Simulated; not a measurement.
**Cs2PdI6: a I atom hops into a vacancy**

Aim: the barrier for I7 to jump 3.80 Å into the empty I site beside it, in one cell of Cs2PdI6 with one I atom removed. The band relaxes its own ends first.

Method: DFT PBE, plane waves, PAW, scalar-relativistic, no spin polarisation.

## Step 1: The system as given

The cell holds 8 atoms (Cs2I5Pd): a = 7.959 Å, b = 7.959 Å, c = 7.959 Å, α = 60.00°, β = 60.00°, γ = 60.00°.

The empty site lies at (5.60, 11.25, 8.30) Å, and I7 starts at (5.66, 8.55, 5.62) Å. All atoms were shaken by about 0.02 Å to break the symmetry.

Coordinates:

```cif
data_structure
_symmetry_space_group_name_H-M 'P 1'
_symmetry_Int_Tables_number 1
_cell_length_a 7.9585
_cell_length_b 7.9585
_cell_length_c 7.9585
_cell_angle_alpha 60.000
_cell_angle_beta 60.000
_cell_angle_gamma 60.000
_cell_volume 356.44
loop_
_atom_site_label
_atom_site_type_symbol
_atom_site_fract_x
_atom_site_fract_y
_atom_site_fract_z
_atom_site_occupancy
Pd1 Pd 0.99855 0.00194 0.99827 1
Cs1 Cs 0.25453 0.24863 0.24697 1
Cs2 Cs 0.74943 0.74932 0.74986 1
I1 I 0.76600 0.23676 0.23629 1
I2 I 0.24231 0.76173 0.23315 1
I3 I 0.23632 0.76198 0.76169 1
I4 I 0.75668 0.24254 0.76268 1
I5 I 0.75639 0.76222 0.24123 1
```

## Step 2: The band

crystal.atoms is the first end and neb.final_atoms the second, which differs in I7 alone.

Input file input.yaml:

```yaml
crystal:
  lattice:
    - [0.0, 5.627532, 5.627532]
    - [5.627532, 0.0, 5.627532]
    - [5.627532, 5.627532, 0.0]
  atoms:
    - { symbol: Pd, position: [-0.00144505, 0.00193962, -0.00173197] }
    - { symbol: Cs, position: [0.25453335, 0.24862606, 0.24696955] }
    - { symbol: Cs, position: [0.74942551, 0.74931796, 0.74986447] }
    - { symbol: I, position: [0.76599991, 0.23675521, 0.23629241] }
    - { symbol: I, position: [0.2423113, 0.76173049, 0.23314592] }
    - { symbol: I, position: [0.23631768, 0.76198311, 0.76168792] }
    - { symbol: I, position: [0.75668205, 0.24253612, 0.76268042] }
    - { symbol: I, position: [0.75638819, 0.76221662, 0.24122968] }
kpoints:
  mp_grid: { grid: [2, 2, 2] }
magnetization:
  spin_polarized: false
scf:
  occupations: { method: fermi_dirac, width: 0.05 }
hamiltonian:
  pseudopotentials: { kind: paw }
  xc: pbe
basis:
  ecutwfc: 420
neb:
  images: 3
  relax_end_points: true
  climbing: true
  f_tol: 0.1
  max_iterations: 40
  order_check: false
  final_atoms:
    - { symbol: Pd, position: [-0.00144505, 0.00193962, -0.00173197] }
    - { symbol: Cs, position: [0.25453335, 0.24862606, 0.24696955] }
    - { symbol: Cs, position: [0.74942551, 0.74931796, 0.74986447] }
    - { symbol: I, position: [0.76599991, 0.23675521, 0.23629241] }
    - { symbol: I, position: [0.2423113, 0.76173049, 0.23314592] }
    - { symbol: I, position: [0.23631768, 0.76198311, 0.76168792] }
    - { symbol: I, position: [1.23909085, 0.23593818, 0.76000544] }
    - { symbol: I, position: [0.75638819, 0.76221662, 0.24122968] }
```

Command:

```
$ dft run input.yaml --threads 4 --pin off --max-ram 8192MiB --backend cpu --events-out ev --progress --plain --runs-dir out
```

Log, shortened:

```text
Warning: neb: disabling space-group detection — the band's intermediate images generally break the endpoint symmetry, so no spatial operation reduces the k-mesh or symmetrises the density, except that a semilocal band can use its path's symmetry ahead of convergence; time reversal is [...]
Warning: RAYON_NUM_THREADS=4 ignored (pool sized by the plan → 4); use --threads N
[...]
Pseudopotentials: kind: paw
Pseudopotential: Pd, paw, valence charge 18, recommended cutoff 420 eV (normal), Pd.paw
Pseudopotential: Cs, paw, valence charge 9, recommended cutoff 420 eV (normal), Cs.paw
Pseudopotential: I, paw, valence charge 17, recommended cutoff 420 eV (normal), I.paw
Functional definition: PBE
[...]
parallel-image band execution: 3 concurrent image workers
NEB image 0
Crystal: 8 atoms, lattice volume = 356.438 Å³
Basis set: ecut = 420 eV, 6879 PW (Γ), exchange–correlation on 108×108×108 points (8 copies of the dense FFT grid, shifted against one another)
Bands: 73, of which v1, the nominal top of the filled ones, is band 61 counted from 1 (60 counted from 0)
Symmetry: 1 space group operations
k-points: 8
[...]
SCF iter   1: F=—  HF=-55885.699459 eV  |F-HF|=—  |Δ(HF+E_count)|=         —  Δρ=2.97e-3  dr2=3.25e-2  ethr=1.77e-3  ⟨swp⟩=8.5  Hψ=2699  notcnv=0  defer=15
[...]
NSCF: frozen V_eff on 8 k-points
NEB image 4
[...]
NSCF: frozen V_eff on 8 k-points
NEB end point (image 0): max|allowed force component| = 7.388e-1 eV/Å (the criterion of neb.relax_end_points is 2.000e-2)
NEB end point (image 4): max|allowed force component| = 8.701e-1 eV/Å (the criterion of neb.relax_end_points is 2.000e-2)
NEB image 0, for its relaxation
[...]
NEB image 0, for its relaxation
[...]
NEB image 0, for its relaxation
[...]
NEB image 0, for its relaxation
[...]
NEB image 0
[...]
NSCF: frozen V_eff on 8 k-points
NEB end point (image 0): relaxed in 30 SCF iterations, 0.168974 eV lower, largest move of an atom 0.260 Å; not tested for a saddle point
NEB image 4, for its relaxation
[...]
SCF iter   2: F=-55885.660274 eV  HF=-55885.660274 eV  |F-HF|=6.10e-9  |Δ(HF+E_count)|=   4.50e-7  Δρ=1.06e-6  dr2=8.01e-9  ethr=8.12e-12  ⟨swp⟩=4.1  Hψ=1797  notcnv=0
```

## Step 3: The log goes on

Output, continued, shortened:

```text
[...]
NEB image 4, for its relaxation
[...]
SCF iter   1: F=—  HF=-55885.868604 eV  |F-HF|=—  |Δ(HF+E_count)|=         —  Δρ=9.98e-3  dr2=1.70e-1  ethr=1.23e-4  ⟨swp⟩=2.2  Hψ=2476  notcnv=0  defer=17
[...]
NEB image 4, for its relaxation
[...]
NEB image 4, for its relaxation
[...]
NEB image 4, for its relaxation
[...]
NEB image 4
[...]
NSCF: frozen V_eff on 8 k-points
NEB end point (image 4): relaxed in 38 SCF iterations, 0.203555 eV lower, largest move of an atom 0.294 Å; not tested for a saddle point
NEB image 1
[...]
NEB image 2
[...]
NEB image 3
[...]
NEB iter   1: max|band force component| = 9.418e0 eV/Å  barrier→ = 3.1334 eV  barrier← = 3.1335 eV  Δτ_max = 0.1997 Å  (52 SCF iters)
NEB image 1
[...]
NEB image 2
[...]
SCF iter   8: F=—  HF=-55884.707097 eV  |F-HF|=—  |Δ(HF+E_count)|=   3.37e-6  Δρ=6.97e-6  dr2=2.64e-7  ethr=3.29e-9  ⟨swp⟩=2.0  Hψ=754  notcnv=0  defer=27
```

## Step 4: The log goes on

The log, continued, shortened:

```text
SCF iter   9: F=-55884.707097 eV  HF=-55884.707097 eV  |F-HF|=2.06e-8  |Δ(HF+E_count)|=   4.00e-7  Δρ=3.69e-6  dr2=6.10e-8  ethr=8.26e-11  ⟨swp⟩=5.0  Hψ=2063  notcnv=0
[...]
NEB image 3
[...]
NEB iter   2: max|band force component| = 3.538e0 eV/Å  barrier→ = 1.1567 eV  barrier← = 1.1567 eV  Δτ_max = 0.1732 Å  (29 SCF iters)
[...]
NEB iter   7: max|band force component| = 9.732e-2 eV/Å  barrier→ = 0.3705 eV  barrier← = 0.3705 eV  CI = image 2  Δτ_max = 0.0267 Å  (20 SCF iters)
[...]
NEB iter   8: max|band force component| = 2.635e-2 eV/Å  barrier→ = 0.3673 eV  barrier← = 0.3674 eV  CI = image 2  Δτ_max = 0.0000 Å  (7 SCF iters)
SCF converged after 7 iterations
Free energy (F): -55885.496465 eV
[...]
E sigma→0 (E₀):  -55885.490120 eV
Entropy (-TS):   -0.012690 eV (-1.586 meV/atom)
Fermi energy:    4.828319 eV
[...]
--- Forces (eV/Å), atoms counted from 1 ---
[...]
      3    2.9736      0.157202                          1.912e-2
      4    3.9633     -0.000042                                 —
  climbing-image geometry (image 2):
  cell:  # Å, volume = 356.4379 Å³
    - [0.0, 5.627532, 5.627532]
    - [5.627532, 0.0, 5.627532]
    - [5.627532, 5.627532, 0.0]
  atoms:
    - { symbol: Pd, position: [0.00022548669095708365, -0.03447258550169659, 0.03320054818011936] }
    - { symbol: Cs, position: [0.28500036751972085, 0.23872384450855394, 0.19044118400081916] }
    - { symbol: Cs, position: [0.7154323835696311, 0.8084298474765953, 0.7599288641695081] }
    - { symbol: I, position: [0.7631480129984678, 0.2254874988024183, 0.2473519851543588] }
    - { symbol: I, position: [0.25894924254029544, 0.7358549761403332, 0.2628263244960015] }
    - { symbol: I, position: [0.23737054825157416, 0.7507113843432283, 0.7737809239391844] }
    - { symbol: I, position: [0.9997341178820311, 0.30122019441463405, 0.6984687270748321] }
    - { symbol: I, position: [0.741557180547323, 0.7358510598159339, 0.2628023529851755] }
```

Wall time 39 s (4 threads of AMD EPYC 9R45 (Zen 5), shared host); peak memory 1.6 GiB.

## Step 5: What the band shows

The 3 inner images lie between the fixed ends 0 and 4. Energy is taken from image 0, and the path length is the program's own coordinate along the band.

| image | path (Å) | energy (eV) | I7 x y z (Å) | band force (eV/Å) |
| --- | --- | --- | --- | --- |
| 0 | 0.000 | 0.0000 | 5.63 8.57 5.71 | - |
| 1 | 0.992 | 0.1564 | 5.62 8.94 6.51 | 0.024 |
| 2* | 1.984 | 0.3673 | 5.63 9.56 7.32 | 0.026 |
| 3 | 2.974 | 0.1572 | 5.61 10.37 7.93 | 0.019 |
| 4 | 3.963 | 0.0000 | 5.62 11.17 8.30 | - |

The star marks the climbing image.

image, energy (eV) and a bar:
```
        0      0.000 
        1      0.156 #############
        2      0.367 ##############################
        3      0.157 #############
        4      0.000
```

How the highest energy settled:

```csv
iteration,highest image above image 0 (eV),largest band force (eV/Å)
1,3.1334,9.418
2,1.1567,3.538
3,0.6696,1.881
4,0.4609,0.915
5,0.3888,0.380
6,0.3713,0.162
7,0.3705,0.097
8,0.3673,0.026
```

The band as a trajectory file:

```xyz
8
Lattice="0.000 5.628 5.628 5.628 0.000 5.628 5.628 5.628 0.000" Properties=species:S:1:pos:R:3 pbc="T T T" image=0 dE=0.0000
Pd   -0.004   -0.007   -0.187
Cs    2.810    2.809    2.887
Cs    8.438    8.434    8.513
I     2.669    5.623    5.715
I     5.621    2.665    5.714
I     8.578    5.618    5.709
I     5.626    8.575    5.711
I     5.627    5.622    8.287
8
Lattice="0.000 5.628 5.628 5.628 0.000 5.628 5.628 5.628 0.000" Properties=species:S:1:pos:R:3 pbc="T T T" image=1 dE=0.1564
Pd   -0.004    0.154   -0.144
Cs    2.509    2.715    2.948
Cs    8.737    8.343    8.575
I     2.670    5.703    5.650
I     5.624    2.854    5.515
I     8.577    5.697    5.653
I     5.616    8.942    6.507
I     5.623    5.605    8.314
8
Lattice="0.000 5.628 5.628 5.628 0.000 5.628 5.628 5.628 0.000" Properties=species:S:1:pos:R:3 pbc="T T T" image=2 dE=0.3673
Pd   -0.007    0.188   -0.193
Cs    2.415    2.676    2.947
Cs    8.826    8.303    8.576
I     2.661    5.687    5.564
I     5.620    2.936    5.598
I     8.579    5.690    5.560
I     5.626    9.557    7.321
I     5.620    5.652    8.314
8
Lattice="0.000 5.628 5.628 5.628 0.000 5.628 5.628 5.628 0.000" Properties=species:S:1:pos:R:3 pbc="T T T" image=3 dE=0.1572
Pd   -0.008    0.140   -0.160
Cs    2.505    2.676    2.908
Cs    8.734    8.304    8.535
I     2.667    5.601    5.548
I     5.620    2.937    5.645
I     8.574    5.599    5.552
I     5.614   10.370    7.934
I     5.620    5.736    8.396
8
Lattice="0.000 5.628 5.628 5.628 0.000 5.628 5.628 5.628 0.000" Properties=species:S:1:pos:R:3 pbc="T T T" image=4 dE=0.0000
Pd   -0.009    0.185    0.000
Cs    2.802    2.734    2.817
Cs    8.432    8.361    8.441
I     2.664    5.543    5.629
I     5.616    2.968    5.629
I     8.573    5.538    5.627
I     5.617   11.166    8.301
I     5.619    5.542    8.582
```

## Step 6: Results

| quantity | value |
| --- | --- |
| relaxation of the ends | 0.169 eV lower, moves up to 0.26 Å; 0.204 eV lower, moves up to 0.29 Å |
| barrier forwards | 0.37 eV |
| barrier backwards | 0.37 eV |
| second end relative to first | 0.000 eV |
| highest image | 2 of 0 to 4, climbing |
| band iterations | 8 |

In words: The top lies 0.37 eV above the first end, or 14 kT at room temperature, which at an assumed attempt frequency of 10^13 s⁻¹ means a rate near 10^7 s⁻¹. Both ends agree in energy to 1 meV. The input switches the test of curvatures off, so the top was not shown to be a first-order saddle. The cell of 8 atoms is small, so the barrier is not converged with size. The vacancy is neutral in this ionic crystal; charged ones weren't run. The cell holds an odd number of electrons and is run without spin, so an unpaired carrier that the neutral vacancy leaves can't take one spin. The k-mesh is coarse.
